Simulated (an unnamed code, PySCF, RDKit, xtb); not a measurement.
# Which structure has the formula AlF3?

Given the formula AlF3 and nothing else, which arrangement of the atoms is the most stable in the gas at 298.15 K, and what are its properties?

The funnel: GFN2-xTB relaxations, single points with a density functional, relaxations at r2SCAN-D4/def2-TZVP, harmonic vibrations, and a last energy at a higher level. All values are calculated.

3 further runs of the same task are left out: 3 set aside as unsound or not needed.

## 1. Drawing up candidates

All bonding patterns within simple valence rules are listed by program: one Lewis structure each, at most two rings and one unusual centre or charged pair. O–O, O–halogen and N–halogen bonds and N–N–N chains are not drawn. That gives 1 candidate.

```csv
label,SMILES,spin
c377,[F][Al]([F])[F],singlet
```

Candidates are built by distance geometry, with a force field where one applies, in up to four conformers (letters a to d). 16 starts with atoms placed at random are added, to find patterns that the rules miss.

## 2. First filter: tight binding

All 17 starts are relaxed the same way. One of them, c301 (atoms placed at random), in full:

Contents of start.xyz:

```xyz
4
c301
Al     0.114150    -1.142300     0.252760
F     -0.037320     0.511850     0.380480
F     -0.248170    -0.097130    -0.879010
F     -0.891490    -0.695580    -1.378930
```

Run with:

```sh
$ xtb start.xyz --gfn 2 --opt
```

The program printed, cut to the lines that bear on the results:

```text
* xtb version 6.7.1
[...]
          :  # basis functions                  22          :
[...]
          :  # electrons                        24          :
[...]
          :  Hamiltonian                  GFN2-xTB          :
[...]
          :  net charge                          0          :
          :  unpaired electrons                  0          :
[...]
   *** convergence criteria satisfied after 14 iterations ***
[...]
   *** GEOMETRY OPTIMIZATION CONVERGED AFTER 29 ITERATIONS ***
[...]
   *** convergence criteria satisfied after 3 iterations ***
[...]
         ::                     SUMMARY                     ::
         :::::::::::::::::::::::::::::::::::::::::::::::::::::
         :: total energy             -15.502081261341 Eh    ::
         :: gradient norm              0.000686169596 Eh/a0 ::
         :: HOMO-LUMO gap              5.533071658840 eV    ::
         ::.................................................::
         :: SCC energy               -15.547990398339 Eh    ::
         :: -> isotropic ES            0.080658763376 Eh    ::
         :: -> anisotropic ES          0.002711192736 Eh    ::
         :: -> anisotropic XC         -0.005085091716 Eh    ::
         :: -> dispersion             -0.001232598351 Eh    ::
         :: repulsion energy           0.045909136998 Eh    ::
         :: add. restraining           0.000000000000 Eh    ::
         :: total charge               0.000000000000 e     ::
         :::::::::::::::::::::::::::::::::::::::::::::::::::::
[...]
        12        2.0000           -0.5342884             -14.5387 (HOMO)
        13                         -0.3309518              -9.0057 (LUMO)
[...]
     #   Z          covCN         q      C6AA      α(0)
     1  13          2.016     0.620   159.994    30.350
     2   9          0.672    -0.207    11.324     3.972
     3   9          0.672    -0.207    11.325     3.973
     4   9          0.672    -0.206    11.319     3.972
[...]
     #   Z sym  total        # sym  WBO       # sym  WBO       # sym  WBO
 ---------------------------------------------------------------------------
     1  13      3.834 --     4      1.278     2      1.278     3      1.277
     2   9      1.370 --     1      1.278
     3   9      1.370 --     1      1.277
     4   9      1.371 --     1      1.278
 ---------------------------------------------------------------------------
[...]
molecular dipole:
                 x           y           z       tot (Debye)
 q only:       -0.002      -0.002       0.000
   full:       -0.003      -0.004       0.000       0.013
molecular quadrupole (traceless):
[...]
          | TOTAL ENERGY              -15.502081261341 Eh   |
          | GRADIENT NORM               0.000686169596 Eh/α |
          | HOMO-LUMO GAP               5.533071658840 eV   |
           -------------------------------------------------
[...]
```

## 3. The minima found

17 of the 17 relaxations converged; 16 ended on a minimum already found. 1 distinct structure remains:

```csv
label,start,SMILES after,spin,energy (kcal/mol)
c988,random and drawn,[F][Al]([F])[F],singlet,0.0
```

## 4. Screening with a density functional

A choice of the minima (the low ones first, few conformers of a pattern, up to a cap) and the lowest that fell apart get a single point at r2SCAN-D4/def2-SVP on the tight-binding geometry, and one at HF/STO-3G for comparison. The lowest singlets are also tried as triplets at the same geometry (label ending in t). The first, c988:

Contents of input.yaml:

```yaml
crystal:
  periodic: [false, false, false]
  atoms:
    - {symbol: Al, position_ang: [-0.768830, 0.407524, 0.104171]}
    - {symbol: F, position_ang: [-2.239566, 0.760462, 0.715591]}
    - {symbol: F, position_ang: [-0.643182, -0.491368, -1.251456]}
    - {symbol: F, position_ang: [0.576398, 0.953492, 0.848374]}
basis:
  gaussian:
    orbitals: def2-SVP
scf:
  lower_state_search: "off"
hamiltonian:
  xc: r2scan
  dispersion: d4
```

Run with:

```sh
$ dft run input.yaml --threads 2 --pin off --max-ram 4350MiB --events-out events.jsonl --progress --plain --runs-dir runs
```

The program printed, cut to the lines that bear on the results:

```text
Warning: RAYON_NUM_THREADS=2 ignored (pool sized by the plan → 2); use --threads N
Functional definition: r2SCAN
  name "r2SCAN"
[...]
637 factors; their error is unknown
[...]
mean field -14740.67797153 eV, -541.7099238632 hartree, gradient 1.0e-6 eV, S^2 0.000000; 0 other end points of the search recorded, 0 dependent functions left out
reference -14740.67798332 eV, -541.7099242965 hartree; 20, 20 occupied and 40, 40 virtual orbitals, 637 factors
Total energy: -14740.68982774 eV, -541.7103595710 hartree
Checks for a lower state left out: stability, starts, cluster_reference, orbital_swaps, neighbouring_geometries, increment
```

Run time: 0.78 s. Hardware: 2 threads of Arm Neoverse V2, shared host.

Relative energies in kcal/mol, each column from its lowest structure that stays in one piece:

```csv
label,SMILES,spin,GFN2-xTB,HF/STO-3G,r2SCAN-D4/def2-SVP
c988,[F][Al]([F])[F],singlet,0.0,0.0,0.0
c988t,[F][Al]([F])[F],triplet,–,–,178.8
```

## 5. Third filter: density-functional geometries

2 candidates are relaxed at r2SCAN-D4/def2-TZVP (chosen among the lowest in one piece, with other spins of them). The first, c988:

input.yaml: that of step 4 with these lines changed.

```diff
@@ -1 +1,4 @@
+basis:
+  gaussian:
+    orbitals: def2-TZVP
 crystal:
@@ -7,7 +10,2 @@
     - {symbol: F, position_ang: [0.576398, 0.953492, 0.848374]}
-basis:
-  gaussian:
-    orbitals: def2-SVP
-scf:
-  lower_state_search: "off"
 hamiltonian:
@@ -15 +13,5 @@
   dispersion: d4
+scf:
+  lower_state_search: "off"
+relax:
+  f_tol: 0.003
```

Run with:

```sh
$ dft run input.yaml --threads 2 --pin off --max-ram 4350MiB --events-out events.jsonl --progress --plain --runs-dir runs
```

The program printed, cut to the lines that bear on the results:

```text
Warning: RAYON_NUM_THREADS=2 ignored (pool sized by the plan → 2); use --threads N
[...]
Functional definition: r2SCAN
  name "r2SCAN"
[...]
727 factors; their error is unknown
[...]
mean field -14753.71092074 eV, -542.1888759126 hartree, gradient 5.4e-7 eV, S^2 0.000000; 0 other end points of the search recorded, 0 dependent functions left out
[...]
reference -14753.71093228 eV, -542.1888763368 hartree; 20, 20 occupied and 110, 110 virtual orbitals, 727 factors
relax step   1: F+E_penalty+E_count = -14753.72276516 eV  Δ(F+E_penalty+E_count) = +0.000e0 eV  max|allowed force component| = 3.512e-3 eV/Å  Δτ_max = 0.0000 Å  (16 SCF iters, accepted)
[...]
relax step   2: F+E_penalty+E_count = -14753.72276558 eV  Δ(F+E_penalty+E_count) = -4.165e-7 eV  max|allowed force component| = 2.045e-3 eV/Å  Δτ_max = 0.0000 Å  (9 SCF iters, accepted)
Total energy: -14753.72277712 eV, -542.1893116266 hartree
Atom 0 at    -0.768820     0.407524     0.104170 Å, force     0.000933    -0.000042    -0.000115 eV/Å
Atom 1 at    -2.239525     0.760450     0.715571 Å, force     0.001487    -0.000405    -0.000691 eV/Å
Atom 2 at    -0.643193    -0.491342    -1.251417 Å, force    -0.000374     0.001192     0.001809 eV/Å
Atom 3 at     0.576358     0.953479     0.848356 Å, force    -0.002045    -0.000745    -0.001003 eV/Å
Dipole moment:    -0.000064    -0.000003    -0.000001 e Å
Checks for a lower state left out: stability, starts, cluster_reference, orbital_swaps, neighbouring_geometries, increment
```

It took 2.5 s on 2 threads of Arm Neoverse V2, shared host.

After the run. Bond lengths: Al1–F2 1.631 Å, Al1–F3 1.631 Å, Al1–F4 1.631 Å. Angles: F2–Al1–F3 120.0°, F2–Al1–F4 120.0°, F3–Al1–F4 120.0°.

## 6. The relaxed candidates

```csv
label,spin,r2SCAN-D4/def2-SVP (kcal/mol),"r2SCAN-D4/def2-TZVP, relaxed (kcal/mol)",time
c988,singlet,0.0,0.0,2.5 s
c988t,triplet,178.8,129.3,3.5 min
```

c988: Bond lengths: Al1–F2 1.631 Å, Al1–F3 1.631 Å, Al1–F4 1.631 Å. Angles: F2–Al1–F3 120.0°, F2–Al1–F4 120.0°, F3–Al1–F4 120.0°.

c988t: Bond lengths: Al1–F2 1.651 Å, Al1–F3 1.802 Å, Al1–F4 1.802 Å. Angles: F2–Al1–F3 110.2°, F2–Al1–F4 110.2°, F3–Al1–F4 67.1°.

## 7. Are they minima? Harmonic frequencies

The lowest few in one piece go on as finalists. Harmonic vibrations at r2SCAN-D4/def2-TZVP test each finalist and give the zero-point energy and the thermal terms. The first, c988:

Contents of input.yaml:

```yaml
basis:
  gaussian: {orbitals: def2-TZVP}
crystal:
  periodic: [false, false, false]
  atoms:
    - {symbol: Al, position_ang: [-0.768820, 0.407524, 0.104170]}
    - {symbol: F, position_ang: [-2.239525, 0.760450, 0.715571]}
    - {symbol: F, position_ang: [-0.643193, -0.491342, -1.251417]}
    - {symbol: F, position_ang: [0.576358, 0.953479, 0.848356]}
hamiltonian: {xc: r2scan, dispersion: d4}
scf: {lower_state_search: "off"}
phonons: {}
```

Run with:

```sh
$ dft run input.yaml --threads 2 --pin off --max-ram 4350MiB --events-out events.jsonl --progress --plain --runs-dir runs
```

The program printed, cut to the lines that bear on the results:

```text
Warning: RAYON_NUM_THREADS=2 ignored (pool sized by the plan → 2); use --threads N
Functional definition: r2SCAN
  name "r2SCAN"
[...]
727 factors; their error is unknown
[...]
mean field -14753.71092107 eV, -542.1888759249 hartree, gradient 5.4e-6 eV, S^2 0.000000; 0 other end points of the search recorded, 0 dependent functions left out
[...]
reference -14753.71093261 eV, -542.1888763491 hartree; 20, 20 occupied and 110, 110 virtual orbitals, 727 factors
[...]
727 factors; their error is unknown
mean field -14753.71076773 eV, -542.1888702897 hartree, gradient 1.7e-6 eV, S^2 0.000000; 0 other end points of the search recorded, 0 dependent functions left out
[...]
reference -14753.71077927 eV, -542.1888707138 hartree; 20, 20 occupied and 110, 110 virtual orbitals, 727 factors
[...]
727 factors; their error is unknown
[...]
727 factors; their error is unknown
mean field -14753.71088779 eV, -542.1888747020 hartree, gradient 1.4e-6 eV, S^2 0.000000; 0 other end points of the search recorded, 0 dependent functions left out
[...]
reference -14753.71089934 eV, -542.1888751262 hartree; 20, 20 occupied and 110, 110 virtual orbitals, 727 factors
Total energy: -14753.72277712 eV, -542.1893116266 hartree
Atom 0 at    -0.768820     0.407524     0.104170 Å, force     0.000906    -0.000034    -0.000102 eV/Å
Atom 1 at    -2.239525     0.760450     0.715571 Å, force     0.001507    -0.000410    -0.000699 eV/Å
Atom 2 at    -0.643193    -0.491342    -1.251417 Å, force    -0.000373     0.001187     0.001801 eV/Å
Atom 3 at     0.576358     0.953479     0.848356 Å, force    -0.002041    -0.000743    -0.001001 eV/Å
Dipole moment:    -0.000063    -0.000003    -0.000001 e Å
Vibrations: 243.47 243.71 291.76 693.69 960.50 961.05 cm⁻¹, zero-point energy 0.210411 eV
Checks for a lower state left out: stability, starts, cluster_reference, orbital_swaps, neighbouring_geometries, increment
```

It took 22 s on 2 threads of Arm Neoverse V2, shared host.

## 8. Zero-point energy and free-energy terms

At 298.15 K and 1 atm, ideal gas, rigid rotor and harmonic oscillator:

```csv
label,SMILES,spin,point group,lowest mode (cm⁻¹),zero-point (kcal/mol),G − E (kcal/mol)
c988,[F][Al]([F])[F],singlet,D3h,243,4.9,-11.5
c988t,[F][Al]([F])[F],triplet,Cs,147,3.7,-14.6
```

## 9. The final energy

Each finalist gets a single point at CCSD(T)/def2-TZVPP.

c988, CCSD(T)/def2-TZVPP:

Contents of input.yaml:

```yaml
basis:
  gaussian: {orbitals: def2-TZVPP}
crystal:
  periodic: [false, false, false]
  atoms:
    - {symbol: Al, position_ang: [-0.768820, 0.407524, 0.104170]}
    - {symbol: F, position_ang: [-2.239525, 0.760450, 0.715571]}
    - {symbol: F, position_ang: [-0.643193, -0.491342, -1.251417]}
    - {symbol: F, position_ang: [0.576358, 0.953479, 0.848356]}
correlation: {method: ccsd_t, frozen_orbitals: {F: 1, Al: 5}}
```

Run with:

```sh
$ dft run input.yaml --threads 2 --pin off --max-ram 4350MiB --events-out events.jsonl --progress --plain --runs-dir runs
```

The program printed, cut to the lines that bear on the results:

```text
Warning: RAYON_NUM_THREADS=2 ignored (pool sized by the plan → 2); use --threads N
Functional definition: HF
  name "HF"
[...]
877 factors; integrals over basis functions are off by at most 1.1e-3 eV
[...]
mean field -14710.96854805 eV, -540.6181226883 hartree, gradient 3.2e-6 eV, S^2 0.000000; 0 other end points of the search recorded, 0 dependent functions left out
8 core orbitals not correlated: weight in the atoms' cores, before any rotation towards them, 1.000 or more for the frozen orbitals, at most 0.000 for the correlated occupied ones
reference -14710.96854805 eV, -540.6181226883 hartree; 12, 12 occupied and 115, 115 virtual orbitals, 877 factors
second order -22.43673409 eV of doubles, -0.00000000 eV of singles
cycle   1  -21.90333122 eV  change    5.3e-1 eV  update   9.6e-2
[...]
cycle   9  -22.38371288 eV  change    3.1e-6 eV  update   6.1e-6
perturbative correction -0.60552349 eV, -0.0222525777 hartree
Total energy: -14733.95778442 eV, -541.4629615421 hartree
```

Run time: 6.6 s. Hardware: 2 threads of Arm Neoverse V2, shared host; peak memory 0.57 GiB.

## 10. c988t at CCSD(T)/def2-TZVPP

Contents of input.yaml:

```yaml
crystal:
  periodic: [false, false, false]
  atoms:
    - {symbol: Al, position_ang: [-0.998553, 0.998990, -0.169482]}
    - {symbol: F, position_ang: [-2.285738, 0.666477, 0.809404]}
    - {symbol: F, position_ang: [-0.326280, -0.527239, -0.851211]}
    - {symbol: F, position_ang: [0.535391, 0.491882, 0.627969]}
basis:
  gaussian:
    orbitals: def2-TZVPP
magnetization:
  spin_polarized: true
  initial_magnetization: 2
correlation:
  method: ccsd_t
  frozen_orbitals: {F: 1, Al: 5}
scf:
  omitted_lower_state_checks: [cluster_reference]
```

Run with:

```sh
$ dft run input.yaml --threads 2 --pin off --max-ram 4350MiB --events-out events.jsonl --progress --plain --runs-dir runs
```

The program printed, cut to the lines that bear on the results:

```text
Warning: RAYON_NUM_THREADS=2 ignored (pool sized by the plan → 2); use --threads N
Functional definition: HF
  name "HF"
[...]
875 factors; integrals over basis functions are off by at most 7.8e-4 eV
[...]
mean field -14704.98546127 eV, -540.3982483046 hartree, gradient 2.1e-6 eV, S^2 2.015708; 10 other end points of the search recorded, 0 dependent functions left out
8 core orbitals not correlated: weight in the atoms' cores, before any rotation towards them, 1.000 or more for the frozen orbitals, at most 0.000 for the correlated occupied ones
reference -14704.98546127 eV, -540.3982483046 hartree; 13, 11 occupied and 114, 116 virtual orbitals, 875 factors
second order -21.17448638 eV of doubles, -0.00000000 eV of singles
cycle   1  -20.89690939 eV  change    2.8e-1 eV  update   1.3e-1
[...]
cycle  18  -21.79363498 eV  change    6.3e-6 eV  update   1.7e-5
perturbative correction -0.68911838 eV, -0.0253246334 hartree
Total energy: -14727.46821463 eV, -541.2244742511 hartree
Checks for a lower state left out: cluster_reference
```

Wall time 90 s (2 threads of Arm Neoverse V2, shared host); peak memory 1.8 GiB.

## 11. Putting it together

Energies in kcal/mol from c988; G adds the thermal terms to the CCSD(T)/def2-TZVPP energy. The columns left of the relaxed level are at the tight-binding geometries.

```csv
label,SMILES,spin,r2SCAN-D4/def2-SVP,r2SCAN-D4/def2-TZVP,HF/def2-TZVPP,MP2/def2-TZVPP,CCSD(T)/def2-TZVPP,G,share at equilibrium,T1
c988,[F][Al]([F])[F],singlet,0.0,0.0,0.0,0.0,0.0,0.0,100.0 %,0.013
c988t,[F][Al]([F])[F],triplet,178.8,129.3,138.0,167.1,149.7,146.6,< 0.1 %,0.053
```

Lowest found: c988, `[F][Al]([F])[F]`, a singlet of point group D3h. Bond lengths: Al1–F2 1.631 Å, Al1–F3 1.631 Å, Al1–F4 1.631 Å. Angles: F2–Al1–F3 120.0°, F2–Al1–F4 120.0°, F3–Al1–F4 120.0°.

```xyz
4

Al   -0.7688    0.4075    0.1042
F    -2.2395    0.7604    0.7156
F    -0.6432   -0.4913   -1.2514
F     0.5764    0.9535    0.8484
```

## 12. Density, orbitals and dipole (PBE0/def2-TZVPD)

Contents of input.yaml:

```yaml
crystal:
  periodic: [false, false, false]
  atoms:
    - symbol: Al
      position_ang: [-0.768820, 0.407524, 0.104170]
    - symbol: F
      position_ang: [-2.239525, 0.760450, 0.715571]
    - symbol: F
      position_ang: [-0.643193, -0.491342, -1.251417]
    - symbol: F
      position_ang: [0.576358, 0.953479, 0.848356]
basis:
  gaussian:
    orbitals: def2-TZVPD
hamiltonian:
  xc: {name: PBE0}
output: {forces: true, orbitals: {seedname: orbitals}}
```

Run with:

```sh
$ dft run input.yaml --threads 2 --pin off --max-ram 4350MiB --events-out events.jsonl --progress --plain --runs-dir runs
```

The program printed, cut to the lines that bear on the results:

```text
Warning: RAYON_NUM_THREADS=2 ignored (pool sized by the plan → 2); use --threads N
Functional definition: PBE0
  name "PBE0"
[...]
885 factors; their error is unknown
[...]
mean field -14746.79478088 eV, -541.9347124608 hartree, gradient 4.4e-5 eV, S^2 0.000000; 0 other end points of the search recorded, 0 dependent functions left out
[...]
reference -14746.79482163 eV, -541.9347139584 hartree; 20, 20 occupied and 143, 143 virtual orbitals, 885 factors
Total energy: -14746.79482163 eV, -541.9347139584 hartree
Atom 0 at    -0.768820     0.407524     0.104170 Å, force     0.000672     0.000022    -0.000004 eV/Å
Atom 1 at    -2.239525     0.760450     0.715571 Å, force     0.064460    -0.015517    -0.026870 eV/Å
Atom 2 at    -0.643193    -0.491342    -1.251417 Å, force    -0.005765     0.039477     0.059549 eV/Å
Atom 3 at     0.576358     0.953479     0.848356 Å, force    -0.059366    -0.023982    -0.032674 eV/Å
Dipole moment:    -0.000060    -0.000004    -0.000003 e Å
```

Run time: 2.5 s. Hardware: 2 threads of Arm Neoverse V2, shared host.

## 13. Frequencies after a tight-binding relaxation (GFN2-xTB)

Contents of start.xyz:

```xyz
4
c988
Al    -0.768820     0.407524     0.104170
F     -2.239525     0.760450     0.715571
F     -0.643193    -0.491342    -1.251417
F      0.576358     0.953479     0.848356
```

Run with:

```sh
$ xtb start.xyz --gfn 2 --ohess tight
```

The program printed, cut to the lines that bear on the results:

```text
* xtb version 6.7.1
[...]
          :  # basis functions                  22          :
[...]
          :  # electrons                        24          :
[...]
          :  Hamiltonian                  GFN2-xTB          :
[...]
          :  net charge                          0          :
          :  unpaired electrons                  0          :
[...]
   *** convergence criteria satisfied after 11 iterations ***
[...]
   *** GEOMETRY OPTIMIZATION CONVERGED AFTER 1 ITERATIONS ***
[...]
   *** convergence criteria satisfied after 3 iterations ***
[...]
         ::                     SUMMARY                     ::
         :::::::::::::::::::::::::::::::::::::::::::::::::::::
         :: total energy             -15.502081814560 Eh    ::
         :: gradient norm              0.000043698839 Eh/a0 ::
         :: HOMO-LUMO gap              5.532769092497 eV    ::
         ::.................................................::
         :: SCC energy               -15.547974722868 Eh    ::
         :: -> isotropic ES            0.080657899173 Eh    ::
         :: -> anisotropic ES          0.002711380744 Eh    ::
         :: -> anisotropic XC         -0.005085302558 Eh    ::
         :: -> dispersion             -0.001232590615 Eh    ::
         :: repulsion energy           0.045892908308 Eh    ::
         :: add. restraining           0.000000000000 Eh    ::
         :: total charge               0.000000000000 e     ::
         :::::::::::::::::::::::::::::::::::::::::::::::::::::
[...]
        12        2.0000           -0.5342893             -14.5388 (HOMO)
        13                         -0.3309638              -9.0060 (LUMO)
[...]
     #   Z          covCN         q      C6AA      α(0)
     1  13          2.016     0.620   159.994    30.350
     2   9          0.672    -0.207    11.323     3.972
     3   9          0.672    -0.207    11.323     3.972
Refinement of some symmetry elements was terminated before convergence was reached.
Some symmetry elements may remain unidentified.
Molecule has the following symmetry elements: (C3) 3*(C2) (S3) 4*(sigma)
It seems to be the D3h point group
     4   9          0.672    -0.207    11.323     3.972
[...]
          | TOTAL ENERGY              -15.502081814560 Eh   |
          | TOTAL ENTHALPY            -15.489404716441 Eh   |
          | TOTAL FREE ENERGY         -15.521368567271 Eh   |
          | GRADIENT NORM               0.000043698798 Eh/α |
[...]
```

[end of part 1 of 2]
